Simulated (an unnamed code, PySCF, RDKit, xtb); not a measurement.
# ZnBC: from the formula to a structure, part 2 of 3

Given the formula ZnBC (odd number of electrons) and nothing else, which arrangement of the atoms is the most stable in the gas at 298.15 K, and what are its properties?

xtb, the unnamed code and PySCF; isolated molecules.

## 5. Relaxing the best candidates

3 candidates are relaxed at BLYP-D3(BJ)/def2-SVP (chosen among the lowest in one piece); 2 did not finish. The first, c293:

The input, job.py:

```python
from pyscf import gto, dft
from pyscf.geomopt.geometric_solver import kernel as optimise

mol = gto.M(
    atom='''
C        0.522687       0.924775       0.686893
B       -0.712500       0.349846       0.941143
Zn      -0.665907       1.266489      -0.824645
''',
    basis='def2-svp',
    max_memory=1860,
    verbose=3,
    spin=1,
)

mf = dft.UKS(mol, xc='blyp')
mf = mf.density_fit(auxbasis='def2-universal-jkfit')
mf.max_cycle = 100
mf.conv_tol = 1e-10
mf.disp = 'd3bj'
mf.grids.level = 4
converged, mol_eq = optimise(mf, maxsteps=100, convergence_set='GAU_TIGHT')
print('converged:', converged)
print(mol_eq.tostring())

mf.reset(mol_eq)
mol = mol_eq
mf.kernel()
if not mf.converged:
    mf = mf.newton().run(mf.mo_coeff, mf.mo_occ)
etot = mf.e_tot
print('Final energy', etot)
```

Run with:

```bash
$ OMP_NUM_THREADS=1 python job.py
```

The log of the run:

```text
#|     Arguments passed to driver run_optimizer():      |#
convergence_set           GAU_TIGHT
maxiter                   100
----------------------------------------------------------
Custom engine selected.
Bonds will be generated from interatomic distances less than 1.20 times sum of covalent radii
9 internal coordinates being used (instead of 9 Cartesians)
Internal coordinate system (atoms numbered from 1):
Distance 1-2
Distance 1-3
Distance 2-3
Angle 2-1-3
Angle 1-2-3
Angle 1-3-2
Translation-X 1-3
Translation-Y 1-3
Translation-Z 1-3
Rotation-A 1-3
Rotation-B 1-3
Rotation-C 1-3
> ===== Optimization Info: ====
> Job type: Energy minimization
> Maximum number of optimization cycles: 100
> Initial / maximum trust radius (Angstrom): 0.100 / 0.300
> Convergence Criteria:
> Will converge when all 5 criteria are reached:
>  |Delta-E| < 1.00e-06
>  RMS-Grad  < 1.00e-05
>  Max-Grad  < 1.50e-05
>  RMS-Disp  < 4.00e-05
>  Max-Disp  < 6.00e-05
> === End Optimization Info ===

Geometry optimization cycle 1
Cartesian coordinates (Angstrom)
 Atom        New coordinates             dX        dY        dZ
   C   0.522687   0.924775   0.686893    0.000000  0.000000  0.000000
   B  -0.712500   0.349846   0.941143    0.000000  0.000000 -0.000000
  Zn  -0.665907   1.266489  -0.824645    0.000000  0.000000  0.000000

WARN: Mole.unit (angstrom) is changed to Bohr

WARN: HOMO -0.22550480778292 >= LUMO -0.225504807782912

converged SCF energy = -1841.88231975879  <S^2> = 0.76710698  2S+1 = 2.0170344
--------------- DFUKS_Scanner gradients ---------------
         x                y                z
0 C    -0.0338258163    -0.0155075758     0.0065026171
1 B     0.0339028014     0.0230778589    -0.0212999781
2 Zn    -0.0000686350    -0.0075629199     0.0148025564
----------------------------------------------
cycle 1: E = -1841.88231976  dE = -1841.88  norm(grad) = 0.0619593
Step    0 : Gradient = 3.577e-02/4.621e-02 (rms/max) Energy = -1841.8823197588
Hessian Eigenvalues: 5.00000e-02 5.00000e-02 5.00000e-02 ... 1.63511e-01 1.93268e-01 4.55446e-01

Geometry optimization cycle 2
Cartesian coordinates (Angstrom)
 Atom        New coordinates             dX        dY        dZ
   C   0.535352   0.932302   0.680968    0.012665  0.007527 -0.005925
   B  -0.728157   0.333324   0.962439   -0.015657 -0.016522  0.021296
  Zn  -0.663180   1.275250  -0.840181    0.002727  0.008761 -0.015536
converged SCF energy = -1841.88495856498  <S^2> = 0.76726304  2S+1 = 2.0171892
--------------- DFUKS_Scanner gradients ---------------
         x                y                z
0 C    -0.0025911151    -0.0022602759     0.0026059383
1 B     0.0042798245     0.0065167220    -0.0097607796
2 Zn    -0.0016804089    -0.0042516991     0.0071599128
----------------------------------------------
cycle 2: E = -1841.88495856  dE = -0.00263881  norm(grad) = 0.015711
Step    1 : Displace = 2.273e-02/3.112e-02 (rms/max) Trust = 1.000e-01 (=) Grad = 9.071e-03/1.249e-02 (rms/max) E (change) = -1841.8849585650 (-2.639e-03) Quality = 1.241
Hessian Eigenvalues: 4.99998e-02 5.00000e-02 5.00000e-02 ... 1.16520e-01 1.87809e-01 4.81938e-01

Geometry optimization cycle 3
Cartesian coordinates (Angstrom)
 Atom        New coordinates             dX        dY        dZ
   C   0.533078   0.934373   0.675168   -0.002274  0.002071 -0.005800
   B  -0.731034   0.322581   0.981415   -0.002877 -0.010743  0.018976
  Zn  -0.658413   1.283696  -0.853592    0.004767  0.008446 -0.013411
converged SCF energy = -1841.88551470712  <S^2> = 0.76740685  2S+1 = 2.0173318
--------------- DFUKS_Scanner gradients ---------------
         x                y                z
0 C     0.0047966134     0.0006770541     0.0020670258
1 B    -0.0024730371     0.0013462466    -0.0043909478
2 Zn    -0.0023145213    -0.0020211417     0.0023307910
----------------------------------------------
cycle 3: E = -1841.88551471  dE = -0.000556142  norm(grad) = 0.00835595
Step    2 : Displace = 1.634e-02/2.202e-02 (rms/max) Trust = 1.414e-01 (+) Grad = 4.824e-03/5.267e-03 (rms/max) E (change) = -1841.8855147071 (-5.561e-04) Quality = 1.395
Hessian Eigenvalues: 4.99942e-02 5.00000e-02 5.00000e-02 ... 5.88990e-02 1.87347e-01 5.65095e-01

Geometry optimization cycle 4
Cartesian coordinates (Angstrom)
 Atom        New coordinates             dX        dY        dZ
   C   0.524182   0.935559   0.666409   -0.008896  0.001186 -0.008759
   B  -0.730398   0.312572   1.001405    0.000636 -0.010009  0.019989
  Zn  -0.650786   1.292308  -0.865281    0.007627  0.008612 -0.011689
converged SCF energy = -1841.88581272241  <S^2> = 0.76749242  2S+1 = 2.0174166
--------------- DFUKS_Scanner gradients ---------------
         x                y                z
0 C     0.0062236648     0.0013987792     0.0016574774
1 B    -0.0040164189    -0.0009428956    -0.0009890816
2 Zn    -0.0021973658    -0.0004566669    -0.0006591244
----------------------------------------------
cycle 4: E = -1841.88581272  dE = -0.000298015  norm(grad) = 0.00817974
Step    3 : Displace = 1.757e-02/2.248e-02 (rms/max) Trust = 2.000e-01 (+) Grad = 4.723e-03/6.591e-03 (rms/max) E (change) = -1841.8858127224 (-2.980e-04) Quality = 1.408
Hessian Eigenvalues: 3.46768e-02 5.00000e-02 5.00000e-02 ... 5.00074e-02 1.86697e-01 5.51065e-01

Geometry optimization cycle 5
Cartesian coordinates (Angstrom)
 Atom        New coordinates             dX        dY        dZ
   C   0.511758   0.936353   0.655979   -0.012423  0.000793 -0.010430
   B  -0.727817   0.304503   1.018948    0.002581 -0.008070  0.017543
  Zn  -0.641818   1.299490  -0.873136    0.008968  0.007182 -0.007854
converged SCF energy = -1841.8859775037  <S^2> = 0.76748181  2S+1 = 2.0174061
--------------- DFUKS_Scanner gradients ---------------
         x                y                z
0 C     0.0039345299     0.0008914776     0.0010308040
1 B    -0.0025714355    -0.0011753547     0.0004905218
2 Zn    -0.0013534255     0.0002807777    -0.0015105004
----------------------------------------------
cycle 5: E = -1841.8859775  dE = -0.000164781  norm(grad) = 0.00545567
Step    4 : Displace = 1.670e-02/1.970e-02 (rms/max) Trust = 2.828e-01 (+) Grad = 3.150e-03/4.164e-03 (rms/max) E (change) = -1841.8859775037 (-1.648e-04) Quality = 1.343
Hessian Eigenvalues: 2.74266e-02 5.00000e-02 5.00000e-02 ... 5.00097e-02 1.71038e-01 4.86192e-01

Geometry optimization cycle 6
Cartesian coordinates (Angstrom)
 Atom        New coordinates             dX        dY        dZ
   C   0.503243   0.936845   0.649012   -0.008516  0.000492 -0.006967
   B  -0.725735   0.300958   1.027286    0.002083 -0.003544  0.008338
  Zn  -0.636160   1.302633  -0.875279    0.005658  0.003142 -0.002143
converged SCF energy = -1841.88602215197  <S^2> = 0.76742258  2S+1 = 2.0173473
--------------- DFUKS_Scanner gradients ---------------
         x                y                z
0 C     0.0010444435     0.0001675787     0.0004053330
1 B    -0.0006156328    -0.0004616179     0.0004739808
2 Zn    -0.0004198743     0.0002900241    -0.0008681718
----------------------------------------------
cycle 6: E = -1841.88602215  dE = -4.46483e-05  norm(grad) = 0.00176469
Step    5 : Displace = 9.197e-03/1.063e-02 (rms/max) Trust = 3.000e-01 (+) Grad = 1.019e-03/1.133e-03 (rms/max) E (change) = -1841.8860221520 (-4.465e-05) Quality = 1.165
Hessian Eigenvalues: 2.91612e-02 4.99994e-02 5.00000e-02 ... 5.00188e-02 1.40808e-01 4.59156e-01

Geometry optimization cycle 7
Cartesian coordinates (Angstrom)
 Atom        New coordinates             dX        dY        dZ
   C   0.501710   0.937066   0.647570   -0.001533  0.000221 -0.001442
   B  -0.725415   0.300978   1.027432    0.000319  0.000020  0.000146
  Zn  -0.635344   1.302551  -0.874464    0.000816 -0.000082  0.000815
converged SCF energy = -1841.88602598251  <S^2> = 0.76739744  2S+1 = 2.0173224
--------------- DFUKS_Scanner gradients ---------------
         x                y                z
0 C     0.0001182605    -0.0000438865     0.0001648122
1 B    -0.0000042697    -0.0000946162     0.0001863852
2 Zn    -0.0001051048     0.0001344920    -0.0003400867
----------------------------------------------
cycle 7: E = -1841.88602598  dE = -3.83054e-06  norm(grad) = 0.000481226
Step    6 : Displace = 1.388e-03/1.885e-03 (rms/max) Trust = 3.000e-01 (=) Grad = 2.778e-04/3.805e-04 (rms/max) E (change) = -1841.8860259825 (-3.831e-06) Quality = 1.207
Hessian Eigenvalues: 3.19718e-02 4.97877e-02 5.00000e-02 ... 5.00043e-02 9.45943e-02 4.81019e-01

Geometry optimization cycle 8
Cartesian coordinates (Angstrom)
 Atom        New coordinates             dX        dY        dZ
   C   0.501717   0.937248   0.647309    0.000007  0.000182 -0.000261
   B  -0.725548   0.301416   1.026442   -0.000133  0.000438 -0.000990
  Zn  -0.635595   1.302115  -0.873694   -0.000251 -0.000436  0.000771
converged SCF energy = -1841.88602660624  <S^2> = 0.76738735  2S+1 = 2.0173124
--------------- DFUKS_Scanner gradients ---------------
         x                y                z
0 C    -0.0000769244    -0.0000561445     0.0000508008
1 B     0.0000917374     0.0000237868     0.0000219600
2 Zn    -0.0000058236     0.0000284729    -0.0000617039
----------------------------------------------
cycle 8: E = -1841.88602661  dE = -6.23729e-07  norm(grad) = 0.000160518
Step    7 : Displace = 8.125e-04/1.028e-03 (rms/max) Trust = 3.000e-01 (=) Grad = 9.268e-05/1.079e-04 (rms/max) E (change) = -1841.8860266062 (-6.237e-07) Quality = 1.158
Hessian Eigenvalues: 2.65999e-02 4.88382e-02 5.00000e-02 ... 5.00037e-02 9.27930e-02 4.89056e-01

Geometry optimization cycle 9
Cartesian coordinates (Angstrom)
 Atom        New coordinates             dX        dY        dZ
   C   0.501817   0.937385   0.647193    0.000100  0.000137 -0.000116
   B  -0.725690   0.301594   1.025956   -0.000141  0.000178 -0.000486
  Zn  -0.635915   1.301964  -0.873541   -0.000319 -0.000151  0.000152
converged SCF energy = -1841.88602666046  <S^2> = 0.76738444  2S+1 = 2.0173095
--------------- DFUKS_Scanner gradients ---------------
         x                y                z
0 C    -0.0000303536    -0.0000206576     0.0000141736
1 B     0.0000341343     0.0000169028    -0.0000053177
2 Zn     0.0000052714    -0.0000000645     0.0000021706
----------------------------------------------
cycle 9: E = -1841.88602666  dE = -5.42252e-08  norm(grad) = 5.53227e-05
Step    8 : Displace = 3.347e-04/4.037e-04 (rms/max) Trust = 3.000e-01 (=) Grad = 3.194e-05/3.936e-05 (rms/max) E (change) = -1841.8860266605 (-5.423e-08) Quality = 1.093
Hessian Eigenvalues: 2.47702e-02 4.68354e-02 5.00000e-02 ... 5.00036e-02 9.85645e-02 4.36236e-01

Geometry optimization cycle 10
Cartesian coordinates (Angstrom)
 Atom        New coordinates             dX        dY        dZ
   C   0.501755   0.937497   0.647008   -0.000061  0.000112 -0.000185
   B  -0.725768   0.301633   1.025786   -0.000078  0.000039 -0.000170
  Zn  -0.636143   1.301969  -0.873635   -0.000228  0.000005 -0.000094
converged SCF energy = -1841.88602666304  <S^2> = 0.76738365  2S+1 = 2.0173088
--------------- DFUKS_Scanner gradients ---------------
         x                y                z
0 C     0.0000013693    -0.0000032902     0.0000025686
1 B     0.0000014165     0.0000029130    -0.0000010412
2 Zn     0.0000062938    -0.0000034166     0.0000094827
----------------------------------------------
cycle 10: E = -1841.88602666  dE = -2.57455e-09  norm(grad) = 1.31179e-05
Step    9 : Displace = 5.051e-05/5.551e-05 (rms/max) Trust = 3.000e-01 (=) Grad = 7.574e-06/1.188e-05 (rms/max) E (change) = -1841.8860266630 (-2.575e-09) Quality = 0.488
Hessian Eigenvalues: 1.12580e-02 3.45048e-02 5.00000e-02 ... 5.00315e-02 9.58752e-02 5.96772e-01

Geometry optimization cycle 11
Cartesian coordinates (Angstrom)
 Atom        New coordinates             dX        dY        dZ
   C   0.501484   0.937817   0.646420   -0.000272  0.000320 -0.000588
   B  -0.725943   0.301718   1.025384   -0.000175  0.000085 -0.000402
  Zn  -0.636802   1.302030  -0.873991   -0.000659  0.000061 -0.000356
converged SCF energy = -1841.88602665958  <S^2> = 0.76738262  2S+1 = 2.0173077
--------------- DFUKS_Scanner gradients ---------------
         x                y                z
0 C     0.0000423959     0.0000198997    -0.0000138185
1 B    -0.0000413904    -0.0000168219     0.0000072963
2 Zn     0.0000081434    -0.0000068070     0.0000174861
----------------------------------------------
cycle 11: E = -1841.88602666  dE = 3.45699e-09  norm(grad) = 6.96574e-05
Step   10 : Displace = 4.816e-05/5.065e-05 (rms/max) Trust = 3.000e-01 (=) Grad = 4.022e-05/4.883e-05 (rms/max) E (change) = -1841.8860266596 (+3.457e-09) Quality = -0.357
Poor-quality step dominated by net translation/rotation detected; will project out net forces and torques past this point.
Hessian Eigenvalues: 3.25889e-03 3.23504e-02 5.00000e-02 ... 5.00533e-02 9.45949e-02 8.89135e-01

Geometry optimization cycle 12
Cartesian coordinates (Angstrom)
 Atom        New coordinates             dX        dY        dZ
   C   0.500996   0.938304   0.645486   -0.000487  0.000488 -0.000934
   B  -0.726193   0.301839   1.024793   -0.000250  0.000121 -0.000591
  Zn  -0.637828   1.302159  -0.874603   -0.001026  0.000128 -0.000612
converged SCF energy = -1841.88602665341  <S^2> = 0.76738189  2S+1 = 2.017307
--------------- DFUKS_Scanner gradients ---------------
         x                y                z
0 C     0.0000736423     0.0000370001    -0.0000251450
1 B    -0.0000737011    -0.0000330475     0.0000161418
2 Zn     0.0000093055    -0.0000075891     0.0000198971
----------------------------------------------
cycle 12: E = -1841.88602665  dE = 6.17024e-09  norm(grad) = 0.000121446
Step   11 : Displace = 2.252e-05/2.784e-05 (rms/max) Trust = 2.408e-05 (-) Grad = 6.994e-05/8.561e-05 (rms/max) E (change) = -1841.8860266534 (+6.170e-09) Quality = -0.338
Hessian Eigenvalues: 7.71560e-03 3.03122e-02 5.00000e-02 ... 5.07002e-02 9.30836e-02 7.84316e-01

Geometry optimization cycle 13
Cartesian coordinates (Angstrom)
 Atom        New coordinates             dX        dY        dZ
   C   0.500985   0.938298   0.645489   -0.000011 -0.000006  0.000003
   B  -0.726177   0.301843   1.024796    0.000016  0.000004  0.000003
  Zn  -0.637832   1.302160  -0.874607   -0.000004  0.000001 -0.000004
converged SCF energy = -1841.8860266577  <S^2> = 0.76738186  2S+1 = 2.017307
--------------- DFUKS_Scanner gradients ---------------
         x                y                z
0 C     0.0000566836     0.0000275173    -0.0000186020
1 B    -0.0000558066    -0.0000240096     0.0000111553
2 Zn     0.0000083685    -0.0000071449     0.0000183407
----------------------------------------------
cycle 13: E = -1841.88602666  dE = -4.28531e-09  norm(grad) = 9.26769e-05
Step   12 : Displace = 1.234e-05/1.513e-05 (rms/max) Trust = 1.126e-05 (-) Grad = 5.327e-05/6.502e-05 (rms/max) E (change) = -1841.8860266577 (-4.285e-09) Quality = 1.207
Hessian Eigenvalues: 7.71787e-03 2.99907e-02 5.00000e-02 ... 5.05419e-02 9.23094e-02 3.52529e-01

Geometry optimization cycle 14
Cartesian coordinates (Angstrom)
 Atom        New coordinates             dX        dY        dZ
   C   0.500971   0.938291   0.645492   -0.000014 -0.000007  0.000003
   B  -0.726155   0.301848   1.024799    0.000021  0.000005  0.000004
  Zn  -0.637839   1.302162  -0.874614   -0.000007  0.000002 -0.000007
converged SCF energy = -1841.88602666145  <S^2> = 0.7673824  2S+1 = 2.0173075
--------------- DFUKS_Scanner gradients ---------------
         x                y                z
0 C     0.0000352282     0.0000156367    -0.0000104973
1 B    -0.0000334440    -0.0000128063     0.0000050200
2 Zn     0.0000074600    -0.0000064685     0.0000163711
----------------------------------------------
cycle 14: E = -1841.88602666  dE = -3.74962e-09  norm(grad) = 5.71746e-05
Step   13 : Displace = 1.592e-05/1.941e-05 (rms/max) Trust = 1.592e-05 (+) Grad = 3.261e-05/3.918e-05 (rms/max) E (change) = -1841.8860266614 (-3.750e-09) Quality = 0.974
Hessian Eigenvalues: 7.71729e-03 3.00493e-02 5.00000e-02 ... 5.05155e-02 9.19194e-02 3.48082e-01

Geometry optimization cycle 15
Cartesian coordinates (Angstrom)
 Atom        New coordinates             dX        dY        dZ
   C   0.500955   0.938286   0.645487   -0.000017 -0.000005 -0.000006
   B  -0.726120   0.301849   1.024816    0.000035  0.000001  0.000017
  Zn  -0.637860   1.302167  -0.874628   -0.000021  0.000005 -0.000014
converged SCF energy = -1841.88602666397  <S^2> = 0.76738319  2S+1 = 2.0173083
--------------- DFUKS_Scanner gradients ---------------
         x                y                z
0 C     0.0000114464     0.0000016740     0.0000000438
1 B    -0.0000077883    -0.0000006348    -0.0000006881
2 Zn     0.0000055863    -0.0000046772     0.0000115361
----------------------------------------------
cycle 15: E = -1841.88602666  dE = -2.52498e-09  norm(grad) = 1.95326e-05
Step   14 : Displace = 2.281e-05/2.493e-05 (rms/max) Trust = 2.252e-05 (+) Grad = 1.003e-05/1.129e-05 (rms/max) E (change) = -1841.8860266640 (-2.525e-09) Quality = 0.945
Hessian Eigenvalues: 7.70829e-03 2.98246e-02 4.94571e-02 ... 5.00029e-02 9.22370e-02 3.52354e-01

Geometry optimization cycle 16
Cartesian coordinates (Angstrom)
 Atom        New coordinates             dX        dY        dZ
   C   0.500937   0.938304   0.645437   -0.000017  0.000018 -0.000050
   B  -0.726077   0.301836   1.024855    0.000043 -0.000013  0.000038
  Zn  -0.637916   1.302174  -0.874654   -0.000056  0.000008 -0.000026
converged SCF energy = -1841.88602666454  <S^2> = 0.76738364  2S+1 = 2.0173087
--------------- DFUKS_Scanner gradients ---------------
         x                y                z
0 C     0.0000031562    -0.0000037190     0.0000047451
1 B     0.0000016283     0.0000022002     0.0000004101
2 Zn     0.0000044673    -0.0000021149     0.0000057289
----------------------------------------------
cycle 16: E = -1841.88602666  dE = -5.73664e-10  norm(grad) = 1.0546e-05
Step   15 : Displace = 2.968e-05/3.473e-05 (rms/max) Trust = 3.185e-05 (+) Grad = 3.193e-06/4.434e-06 (rms/max) E (change) = -1841.8860266645 (-5.737e-10) Quality = 0.515
Hessian Eigenvalues: 7.70829e-03 2.98246e-02 4.94571e-02 ... 5.00029e-02 9.22370e-02 3.52354e-01
Converged! =D

converged: True
C           0.50093744        0.93830355        0.64543701
B          -0.72607733        0.30183615        1.02485469
Zn         -0.63791640        1.30217441       -0.87465436

WARN: HOMO -0.219560186833888 >= LUMO -0.219560186833883

converged SCF energy = -1841.88602666455  <S^2> = 0.76738374  2S+1 = 2.0173088
Final energy -1841.8860266645543
```

Energy change by step (eV): 0.0000, -0.0718, -0.0869, -0.0950, -0.0995, -0.1007, -0.1009, -0.1009, -0.1009, -0.1009, -0.1009, -0.1009, -0.1009, -0.1009, -0.1009, -0.1009.

After the run. Bond lengths: C1–B2 1.433 Å, C1–Zn3 1.934 Å, B2–Zn3 2.149 Å. Angles: C1–B2–Zn3 61.6°, B2–C1–Zn3 77.7°, C1–Zn3–B2 40.7°.

## 6. The relaxed candidates

```tsv
label	spin	r2SCAN-D4/def2-SVP (kcal/mol)	BLYP-D3(BJ)/def2-SVP, relaxed (kcal/mol)
c293	doublet	0.0	0.0
```

## 7. Are they minima? Harmonic frequencies

The lowest few in one piece go on as finalists. Harmonic vibrations at BLYP-D3(BJ)/def2-SVP test each finalist and give the zero-point energy and the thermal terms. The first, c293:

The input, input.yaml:

```yaml
crystal:
  periodic: [false, false, false]
  atoms:
    - symbol: C
      position_ang: [0.500937, 0.938304, 0.645437]
    - symbol: B
      position_ang: [-0.726077, 0.301836, 1.024855]
    - symbol: Zn
      position_ang: [-0.637916, 1.302174, -0.874654]
basis:
  gaussian:
    orbitals: def2-SVP
magnetization:
  spin_polarized: true
  initial_magnetization: 1
hamiltonian:
  xc: {name: BLYP}
  dispersion: d3bj
scf:
  lower_state_search: "off"
phonons: {}
```

Run with:

```bash
$ dft run input.yaml --threads 1 --pin off --max-ram 2610MiB --events-out events.jsonl --progress --plain --runs-dir runs
```

The log of the run, shortened:

```text
Warning: RAYON_NUM_THREADS=1 ignored (pool sized by the plan → 1); use --threads N
Functional definition: BLYP
  name "BLYP"
[...]
670 factors; their error is unknown
[...]
mean field -50120.13836595 eV, -1841.8811122988 hartree, gradient 2.6e-6 eV, S^2 0.767384; 0 other end points of the search recorded, 0 dependent functions left out
[...]
reference -50120.13863579 eV, -1841.8811222150 hartree; 21, 20 occupied and 38, 39 virtual orbitals, 670 factors
[...]
Atom 0 at     0.500937     0.938304     0.645437 Å, force     0.000250    -0.000157     0.000486 eV/Å
Atom 1 at    -0.726077     0.301836     1.024855 Å, force     0.000094     0.000059    -0.000050 eV/Å
Atom 2 at    -0.637916     1.302174    -0.874654 Å, force    -0.000343     0.000098    -0.000435 eV/Å
Dipole moment:    -0.382809     0.255793    -0.772754 e Å
Vibrations: 290.07 500.00 1328.36 cm⁻¹, zero-point energy 0.131326 eV
Checks for a lower state left out: stability, starts, cluster_reference, orbital_swaps, neighbouring_geometries, increment
```

Run time: 8.1 s. Hardware: 1 thread of Intel Xeon 6975P-C (Granite Rapids), shared host.

## 8. Thermal terms of the finalists

At 298.15 K and 1 atm, ideal gas, rigid rotor and harmonic oscillator:

```tsv
label	SMILES	spin	point group	lowest mode (cm⁻¹)	zero-point (kcal/mol)	G − E (kcal/mol)
c293	[B]1=[C][Zn]1	doublet	Cs	290	3.0	-13.6
```

(Part 2 of 3 ends here.)
